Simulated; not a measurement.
Debugging a single point in a Gaussian basis of CH6AlNSi, SMILES C=[N][AlH][SiH3] (unnamed code's Python interface).

The script, `ch6alnsi.py`:
```python
'''Single point of CH6AlNSi.'''

import dft as az
from ase import Atoms
import numpy as np

BASIS_SET = 'def2-SVP'
FUNCTIONAL = 'r2scan0'

atoms = Atoms(['C', 'N', 'Al', 'Si', 'H', 'H', 'H', 'H', 'H', 'H'], positions=[
    (-1.5649, 1.3763, -0.4517),
    (-0.4357, 1.6506, -0.9088),
    (1.0022, 0.4883, -0.5853),
    (0.7986, -1.4642, 0.702),
    (-2.4132, 2.1101, -0.7006),
    (-1.8299, 0.554, 0.1297),
    (2.5069, 0.8374, -1.1506),
    (2.0399, -2.1783, 0.8117),
    (0.2469, -1.0937, 2.0885),
    (-0.2677, -2.3315, 0.068),
])
geometry = az.Crystal.molecule_from_ase(atoms)

setup = (
    geometry.calculation()
    .basis(gaussian=BASIS_SET)
    .functional(FUNCTIONAL)
    .spin('collinear', total=4)
    .forces()
)
print(setup.to_yaml())
res = setup.run()
report = res.report

print('reference energy %16.6f eV' % report['reference_energy_ev'])
print('total energy     %16.6f eV' % report['free_energy_ev'])
print('occupied orbitals outside the frozen core (up, down):', report['n_occupied'], ' frozen:', report['n_frozen'], ' virtual:', report['n_virtual'])

field = report['mean_field']
print('<S^2> =', round(abs(field['state']['spin_squared']), 4), ' all-electron relativity setting:', field['relativity'])
print('passes:', field['passes'])
if 'symmetry' in field:
    print('occupied orbitals by irrep:', field['symmetry']['occupied'])

symbols = [site.symbol for site in geometry.cartesian_sites]
print('forces (eV/A)')
for symbol, f in zip(symbols, report['forces_ev_ang']):
    print(f'  {symbol:2s} {f[0]:9.4f} {f[1]:9.4f} {f[2]:9.4f}')

charges = report['charge_distribution']
print('dipole moment', round(4.803205 * float(np.linalg.norm(charges['dipole_moment_e_ang'])), 3), 'D')
print('Mulliken:', [(s, round(q, 3)) for s, q in zip(symbols, charges['mulliken_charges_e'])])
```

```console
$ python ch6alnsi.py
crystal:
  periodic: [false, false, false]
  atoms:
    - { symbol: C, position_ang: [-1.5649, 1.3763, -0.4517] }
    - { symbol: "N", position_ang: [-0.4357, 1.6506, -0.9088] }
    - { symbol: Al, position_ang: [1.0022, 0.4883, -0.5853] }
    - { symbol: Si, position_ang: [0.7986, -1.4642, 0.702] }
    - { symbol: H, position_ang: [-2.4132, 2.1101, -0.7006] }
    - { symbol: H, position_ang: [-1.8299, 0.554, 0.1297] }
    - { symbol: H, position_ang: [2.5069, 0.8374, -1.1506] }
    - { symbol: H, position_ang: [2.0399, -2.1783, 0.8117] }
    - { symbol: H, position_ang: [0.2469, -1.0937, 2.0885] }
    - { symbol: H, position_ang: [-0.2677, -2.3315, 0.068] }
basis:
  gaussian:
    orbitals: def2-SVP
hamiltonian:
  xc: r2scan0
magnetization:
  spin_polarized: true
  initial_magnetization: 4.0
output:
  forces: true

reference energy    -17080.860347 eV
total energy        -17080.860347 eV
occupied orbitals outside the frozen core (up, down): [25, 21]  frozen: 0  virtual: [69, 73]
<S^2> = 6.0181  all-electron relativity setting: none
passes: {'evaluations': 34, 'products': 43}
occupied orbitals by irrep: [{'A': 25}, {'A': 21}]
forces (eV/A)
  C    -6.8173    2.3772    0.2179
  N     6.6375   -0.5570   -1.2715
  Al    0.0706    2.3649   -1.7115
  Si   -1.3920   -0.7129    1.1795
  H     0.8720   -1.0655    0.4362
  H    -0.4073   -1.7545    1.2201
  H    -0.2495   -0.4282    0.3989
  H     0.9634   -0.2563   -0.0916
  H     0.1946   -0.1148   -0.4266
  H     0.1280    0.1471    0.0487
dipole moment 2.441 D
Mulliken: [('C', -0.205), ('N', -0.337), ('Al', 0.362), ('Si', 0.096), ('H', 0.104), ('H', 0.078), ('H', -0.037), ('H', -0.015), ('H', -0.027), ('H', -0.02)]
```

No error stopped it. What is wrong with the input all the same?

The fault: the spin state is higher than the ground state's. The change:

```diff
--- before
+++ after
@@ -27,3 +27,2 @@
     .functional(FUNCTIONAL)
-    .spin('collinear', total=4)
     .forces()
```

The mended script runs so:

```console
$ python ch6alnsi.py
crystal:
  periodic: [false, false, false]
  atoms:
    - { symbol: C, position_ang: [-1.5649, 1.3763, -0.4517] }
    - { symbol: "N", position_ang: [-0.4357, 1.6506, -0.9088] }
    - { symbol: Al, position_ang: [1.0022, 0.4883, -0.5853] }
    - { symbol: Si, position_ang: [0.7986, -1.4642, 0.702] }
    - { symbol: H, position_ang: [-2.4132, 2.1101, -0.7006] }
    - { symbol: H, position_ang: [-1.8299, 0.554, 0.1297] }
    - { symbol: H, position_ang: [2.5069, 0.8374, -1.1506] }
    - { symbol: H, position_ang: [2.0399, -2.1783, 0.8117] }
    - { symbol: H, position_ang: [0.2469, -1.0937, 2.0885] }
    - { symbol: H, position_ang: [-0.2677, -2.3315, 0.068] }
basis:
  gaussian:
    orbitals: def2-SVP
hamiltonian:
  xc: r2scan0
output:
  forces: true

reference energy    -17087.915197 eV
total energy        -17087.915197 eV
occupied orbitals outside the frozen core (up, down): [23, 23]  frozen: 0  virtual: [71, 71]
<S^2> = 0.0  all-electron relativity setting: none
passes: {'evaluations': 15, 'products': 12}
occupied orbitals by irrep: [{'A': 23}, {'A': 23}]
forces (eV/A)
  C    -1.1683    3.2350   -1.7478
  N     1.8810   -0.7988   -0.0686
  Al    0.5338    1.5406   -0.8953
  Si   -1.8263   -0.0858    0.8114
  H     0.5439   -0.9466    0.4903
  H    -0.6879   -2.0870    1.4741
  H    -0.7784    0.0217    0.1214
  H     0.8586   -0.6101    0.1638
  H     0.3458   -0.2770   -0.5410
  H     0.2977    0.0079    0.1917
dipole moment 1.352 D
Mulliken: [('C', 0.073), ('N', -0.465), ('Al', 0.701), ('Si', -0.077), ('H', 0.056), ('H', 0.036), ('H', -0.172), ('H', -0.044), ('H', -0.052), ('H', -0.054)]
```

Notes:
- Total energies depend on the basis set; only differences at equal settings carry meaning.
- The geometry is a force-field or estimated start, not a minimum of this method, and the basis set is short of its limit.
- Run time: 7.1 s on 1 thread of Arm Neoverse V1, with other jobs on the host, peak memory 0.26 GiB.

(A comment or docstring line of the script was reworded after the run, the code is as it ran; lines on the test bed's own set-up are left out of the output.)
